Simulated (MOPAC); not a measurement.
# C3H10GeSe (SMILES C[Se][GeH]([CH3])[CH3]): a chain of runs, part 2 of 3

MOPAC 23.2.5. The steps go on from the part before.

## Step 4: Energy and one-electron properties at PM6-D3H4 (run 3)

mol.mop

```
PM6-D3H4 MULLIK 1SCF BONDS CHARGE=0 BONDS AUX(PRECISION=6) THREADS=1
C3H10GeSe properties
C[Se][GeH]([CH3])[CH3]
C     -1.459199 1     0.782263 1     2.228967 1
Se     0.428139 1     0.876123 1     1.726138 1
Ge     0.173269 1     0.222618 1    -0.547326 1
C     -0.281522 1    -1.666727 1    -0.629150 1
C      1.898239 1     0.490755 1    -1.400432 1
H     -2.084746 1     1.460065 1     1.611094 1
H     -1.513660 1     1.112707 1     3.291955 1
H     -1.845585 1    -0.256693 1     2.156538 1
H     -0.900877 1     1.034965 1    -1.240650 1
H     -0.331109 1    -1.987970 1    -1.691477 1
H      0.495004 1    -2.268363 1    -0.109395 1
H     -1.262326 1    -1.851759 1    -0.145054 1
H      2.201534 1     1.557597 1    -1.341217 1
H      2.672970 1    -0.133706 1    -0.905621 1
H      1.828349 1     0.191498 1    -2.468685 1
```

Launch:

```sh
$ mopac mol.mop
```

mol.out:

```text
MOPAC v23.2.5
PM6-D3H4 CALCULATION RESULTS

 *  PM6-D3H4   - CORRECT DISPERSION AND HYDROGEN BOND TERMS USING THE D3H4 METHOD
 *
 *
 *
 *                 CHARGE ON SYSTEM = 0
 *
 *
 *
 *  1SCF       - DO 1 SCF AND THEN STOP
 *  THREADS=1  - MULTI-THREADING NOT USED
 *  AUX        - OUTPUT AUXILIARY INFORMATION
 *  BONDS      - FINAL BOND-ORDER MATRIX TO BE PRINTED
 *  MULLIK     - THE MULLIKEN ANALYSIS TO BE PERFORMED
PM6-D3H4 MULLIK 1SCF BONDS CHARGE=0 BONDS AUX(PRECISION=6) THREADS=1
 C3H10GeSe properties
 C[Se][GeH]([CH3])[CH3]
   ATOM   CHEMICAL          X               Y               Z
  NUMBER   SYMBOL      (ANGSTROMS)     (ANGSTROMS)     (ANGSTROMS)

     1       C         -1.45919900  *   0.78226300  *   2.22896700  *
     2      Se          0.42813900  *   0.87612300  *   1.72613800  *
     3      Ge          0.17326900  *   0.22261800  *  -0.54732600  *
     4       C         -0.28152200  *  -1.66672700  *  -0.62915000  *
     5       C          1.89823900  *   0.49075500  *  -1.40043200  *
     6       H         -2.08474600  *   1.46006500  *   1.61109400  *
     7       H         -1.51366000  *   1.11270700  *   3.29195500  *
     8       H         -1.84558500  *  -0.25669300  *   2.15653800  *
     9       H         -0.90087700  *   1.03496500  *  -1.24065000  *
    10       H         -0.33110900  *  -1.98797000  *  -1.69147700  *
    11       H          0.49500400  *  -2.26836300  *  -0.10939500  *
    12       H         -1.26232600  *  -1.85175900  *  -0.14505400  *
    13       H          2.20153400  *   1.55759700  *  -1.34121700  *
    14       H          2.67297000  *  -0.13370600  *  -0.90562100  *
    15       H          1.82834900  *   0.19149800  *  -2.46868500  *

          CARTESIAN COORDINATES

    NO.       ATOM           X           Y           Z

     1         C         -1.4592      0.7823      2.2290
     2        Se          0.4281      0.8761      1.7261
     3        Ge          0.1733      0.2226     -0.5473
     4         C         -0.2815     -1.6667     -0.6292
     5         C          1.8982      0.4908     -1.4004
     6         H         -2.0847      1.4601      1.6111
     7         H         -1.5137      1.1127      3.2920
     8         H         -1.8456     -0.2567      2.1565
     9         H         -0.9009      1.0350     -1.2407
    10         H         -0.3311     -1.9880     -1.6915
    11         H          0.4950     -2.2684     -0.1094
    12         H         -1.2623     -1.8518     -0.1451
    13         H          2.2015      1.5576     -1.3412
    14         H          2.6730     -0.1337     -0.9056
    15         H          1.8283      0.1915     -2.4687

           Empirical Formula: C3 H10 Se Ge  =    15 atoms

      MOLECULAR POINT GROUP   :   C1

      RHF CALCULATION, NO. OF DOUBLY OCCUPIED LEVELS = 16

 -------------------------------------------------------------------------------
 PM6-D3H4 MULLIK 1SCF BONDS CHARGE=0 BONDS AUX(PRECISION=6) THREADS=1
 C3H10GeSe properties
 C[Se][GeH]([CH3])[CH3]

     1SCF WAS SPECIFIED, SO BFGS WAS NOT USED
     SCF FIELD WAS ACHIEVED

                              PM6-D3H4 CALCULATION

          FINAL HEAT OF FORMATION =        -18.86319 KCAL/MOL =     -78.92357 KJ/MOL

          COSMO AREA              =        157.85 SQUARE ANGSTROMS
          COSMO VOLUME            =        158.29 CUBIC ANGSTROMS

          IONIZATION POTENTIAL    =          8.314166 EV
          HOMO LUMO ENERGIES (EV) =         -8.314 -0.547
          NO. OF FILLED LEVELS    =         16
          MOLECULAR WEIGHT        =        197.6620         POINT GROUP:  C1

          MOLECULAR DIMENSIONS (Angstroms)

            Atom       Atom       Distance
            H    15    H     7     6.72329
            H    13    H    12     4.45605
            H     9    H    11     3.27651

          SCF CALCULATIONS        =          1

          WALL-CLOCK TIME         =      0.020 SECONDS
          COMPUTATION TIME        =      0.019 SECONDS

   ATOM   CHEMICAL          X               Y               Z
  NUMBER   SYMBOL      (ANGSTROMS)     (ANGSTROMS)     (ANGSTROMS)

     1       C         -1.45919900  *   0.78226300  *   2.22896700  *
     2      Se          0.42813900  *   0.87612300  *   1.72613800  *
     3      Ge          0.17326900  *   0.22261800  *  -0.54732600  *
     4       C         -0.28152200  *  -1.66672700  *  -0.62915000  *
     5       C          1.89823900  *   0.49075500  *  -1.40043200  *
     6       H         -2.08474600  *   1.46006500  *   1.61109400  *
     7       H         -1.51366000  *   1.11270700  *   3.29195500  *
     8       H         -1.84558500  *  -0.25669300  *   2.15653800  *
     9       H         -0.90087700  *   1.03496500  *  -1.24065000  *
    10       H         -0.33110900  *  -1.98797000  *  -1.69147700  *
    11       H          0.49500400  *  -2.26836300  *  -0.10939500  *
    12       H         -1.26232600  *  -1.85175900  *  -0.14505400  *
    13       H          2.20153400  *   1.55759700  *  -1.34121700  *
    14       H          2.67297000  *  -0.13370600  *  -0.90562100  *
    15       H          1.82834900  *   0.19149800  *  -2.46868500  *

                             CARTESIAN COORDINATES

   1    C       -1.459199000     0.782263000     2.228967000
   2   Se        0.428139000     0.876123000     1.726138000
   3   Ge        0.173269000     0.222618000    -0.547326000
   4    C       -0.281522000    -1.666727000    -0.629150000
   5    C        1.898239000     0.490755000    -1.400432000
   6    H       -2.084746000     1.460065000     1.611094000
   7    H       -1.513660000     1.112707000     3.291955000
   8    H       -1.845585000    -0.256693000     2.156538000
   9    H       -0.900877000     1.034965000    -1.240650000
  10    H       -0.331109000    -1.987970000    -1.691477000
  11    H        0.495004000    -2.268363000    -0.109395000
  12    H       -1.262326000    -1.851759000    -0.145054000
  13    H        2.201534000     1.557597000    -1.341217000
  14    H        2.672970000    -0.133706000    -0.905621000
  15    H        1.828349000     0.191498000    -2.468685000

           Empirical Formula: C3 H10 Se Ge  =    15 atoms

      MOLECULAR POINT GROUP   :   C1

                  EIGENVALUES
 -24.91411 -24.53451 -23.78874 -21.73617 -17.37345 -14.59867 -14.33335 -14.11794
 -13.85384 -13.58091 -13.44128 -12.35347 -11.14101 -10.79912 -10.23831  -8.31417
  -0.54694   0.74952   1.61995   1.98265   3.04161   5.41385   5.47395   5.77214
   5.81024   5.82087   5.86204   6.28118   6.72755   6.81285

              NET ATOMIC CHARGES AND DIPOLE CONTRIBUTIONS

  ATOM NO.   TYPE          CHARGE      No. of ELECS.   s-Pop       p-Pop
    1          C          -0.547319        4.5473     1.09791     3.44941
    2         Se          -0.089661        6.0897     1.99107     4.09859
    3         Ge           0.255201        3.7448     1.17742     2.56738
    4          C          -0.621944        4.6219     1.09716     3.52478
    5          C          -0.613967        4.6140     1.09583     3.51814
    6          H           0.172483        0.8275     0.82752
    7          H           0.180232        0.8198     0.81977
    8          H           0.174448        0.8256     0.82555
    9          H           0.056303        0.9437     0.94370
   10          H           0.169498        0.8305     0.83050
   11          H           0.177292        0.8227     0.82271
   12          H           0.167558        0.8324     0.83244
   13          H           0.173060        0.8269     0.82694
   14          H           0.175888        0.8241     0.82411
   15          H           0.170929        0.8291     0.82907
 DIPOLE           X         Y         Z       TOTAL
 POINT-CHG.    -0.995    -0.093    -1.102     1.488
 HYBRID        -0.120    -0.251     0.010     0.278
 SUM           -1.115    -0.344    -1.092     1.598

          ATOMIC ORBITAL ELECTRON POPULATIONS

     Atom    s        px        py        pz
    1  C   1.09791   1.06875   1.19384   1.18682
    2 Se   1.99107   0.98705   1.90471   1.20684
    3 Ge   1.17742   0.88069   0.84891   0.83778
    4  C   1.09716   1.18849   1.14946   1.18683
    5  C   1.09583   1.15047   1.19104   1.17663
    6  H   0.82752
    7  H   0.81977
    8  H   0.82555
    9  H   0.94370
   10  H   0.83050
   11  H   0.82271
   12  H   0.83244
   13  H   0.82694
   14  H   0.82411
   15  H   0.82907

          BONDING CONTRIBUTION OF EACH M.O.

  1.6990  1.9967  2.0216  0.4727  1.7298  1.9035  1.8151  1.9217  1.9135  1.9187
  1.9037  1.9297  1.9426  1.9597  1.9584  0.2492 -1.9431 -1.9972 -1.8931 -2.0364
 -2.0477 -1.9463 -1.9521 -1.9479 -1.9483 -1.9495 -1.9488 -1.9122 -1.9073 -1.9055

            (VALENCIES)   BOND ORDERS

     1  C     (3.906)     2 Se 1.000     6  H 0.967     8  H 0.966     7  H 0.957

     2 Se     (2.020)     1  C 1.000     3 Ge 0.961     4  C 0.021     5  C 0.012     9  H 0.010

     3 Ge     (3.888)     5  C 0.972     4  C 0.963     9  H 0.962     2 Se 0.961

     4  C     (3.897)    12  H 0.964     3 Ge 0.963    11  H 0.962    10  H 0.961     2 Se 0.021     5  C 0.012

     5  C     (3.899)     3 Ge 0.972    14  H 0.963    13  H 0.962    15  H 0.960     2 Se 0.012     4  C 0.012

     6  H     (0.970)     1  C 0.967

     7  H     (0.968)     1  C 0.957

     8  H     (0.970)     1  C 0.966

     9  H     (0.997)     3 Ge 0.962     2 Se 0.010

    10  H     (0.971)     4  C 0.961

    11  H     (0.969)     4  C 0.962

    12  H     (0.972)     4  C 0.964

    13  H     (0.970)     5  C 0.962

    14  H     (0.969)     5  C 0.963

    15  H     (0.971)     5  C 0.960

           MULLIKEN POPULATION ANALYSIS

        MULLIKEN POPULATIONS AND CHARGES

      NO.  ATOM   POPULATION      CHARGE
        1    C     4.675023     -0.675023
        2   Se     6.166744     -0.166744
        3   Ge     3.636092      0.363908
        4    C     4.777126     -0.777126
        5    C     4.770744     -0.770744
        6    H     0.780699      0.219301
        7    H     0.773344      0.226656
        8    H     0.778217      0.221783
        9    H     0.920664      0.079336
       10    H     0.790784      0.209216
       11    H     0.780502      0.219498
       12    H     0.792755      0.207245
       13    H     0.785944      0.214056
       14    H     0.782253      0.217747
       15    H     0.789108      0.210892

 *                    *
 * JOB ENDED NORMALLY *
 *                    *

 TOTAL JOB TIME:             0.03 SECONDS

 == MOPAC DONE ==
```

It took 0.04 s on 1 thread of Arm Neoverse N1, shared host.

Atomic charges (e):

```tsv
atom	program's own	Mulliken
C1	-0.547	-0.675
Se2	-0.090	-0.167
Ge3	+0.255	+0.364
C4	-0.622	-0.777
C5	-0.614	-0.771
H6	+0.172	+0.219
H7	+0.180	+0.227
H8	+0.174	+0.222
H9	+0.056	+0.079
H10	+0.169	+0.209
H11	+0.177	+0.220
H12	+0.168	+0.207
H13	+0.173	+0.214
H14	+0.176	+0.218
H15	+0.171	+0.211
```

## Step 5: The doublet cation: the energy at PM6-D3H4 (run 4)

input.mop

```
DOUBLET 1SCF DISP CHARGE=1 PM6-D3H4 AUX(PRECISION=9) THREADS=1
C3H10GeSe

C     -1.459199 1     0.782263 1     2.228967 1
Se     0.428139 1     0.876123 1     1.726138 1
Ge     0.173269 1     0.222618 1    -0.547326 1
C     -0.281522 1    -1.666727 1    -0.629150 1
C      1.898239 1     0.490755 1    -1.400432 1
H     -2.084746 1     1.460065 1     1.611094 1
H     -1.513660 1     1.112707 1     3.291955 1
H     -1.845585 1    -0.256693 1     2.156538 1
H     -0.900877 1     1.034965 1    -1.240650 1
H     -0.331109 1    -1.987970 1    -1.691477 1
H      0.495004 1    -2.268363 1    -0.109395 1
H     -1.262326 1    -1.851759 1    -0.145054 1
H      2.201534 1     1.557597 1    -1.341217 1
H      2.672970 1    -0.133706 1    -0.905621 1
H      1.828349 1     0.191498 1    -2.468685 1
```

Launch:

```sh
$ mopac input.mop
```

input.out (excerpt; [...] marks lines left out):

```text
MOPAC v23.2.5
PM6-D3H4 CALCULATION RESULTS
[...]
           Empirical Formula: C3 H10 Se Ge  =    15 atoms
      MOLECULAR POINT GROUP   :   C1
[...]
     SCF FIELD WAS ACHIEVED
[...]
                              SUM =        165.85743 KCAL/MOL = FINAL HEAT OF FORMATION
          TOTAL ENERGY            =       -718.45379 EV
          ELECTRONIC ENERGY       =      -2838.28695 EV
          CORE-CORE REPULSION     =       2119.83316 EV
          COSMO AREA              =        157.85 SQUARE ANGSTROMS
          COSMO VOLUME            =        158.29 CUBIC ANGSTROMS
          IONIZATION POTENTIAL    =         14.667723 EV
          ALPHA SOMO LUMO (EV)    =        -14.668 -5.683
          BETA  SOMO LUMO (EV)    =        -14.795 -7.702
          NO. OF ALPHA ELECTRONS  =         16
          NO. OF BETA  ELECTRONS  =         15
          MOLECULAR WEIGHT        =        197.6620         POINT GROUP:  C1
[...]
 DIPOLE           X         Y         Z       TOTAL
 POINT-CHG.    -1.358     0.849     1.914     2.495
 HYBRID        -0.122    -0.136     0.268     0.324
 SUM           -1.480     0.713     2.182     2.731
[...]
                    (S**2)  =    0.764912
[...]
 * JOB ENDED NORMALLY *
[...]
```

Wall time 0.04 s (1 thread of Arm Neoverse N1, shared host).

[end of part 2 of 3]
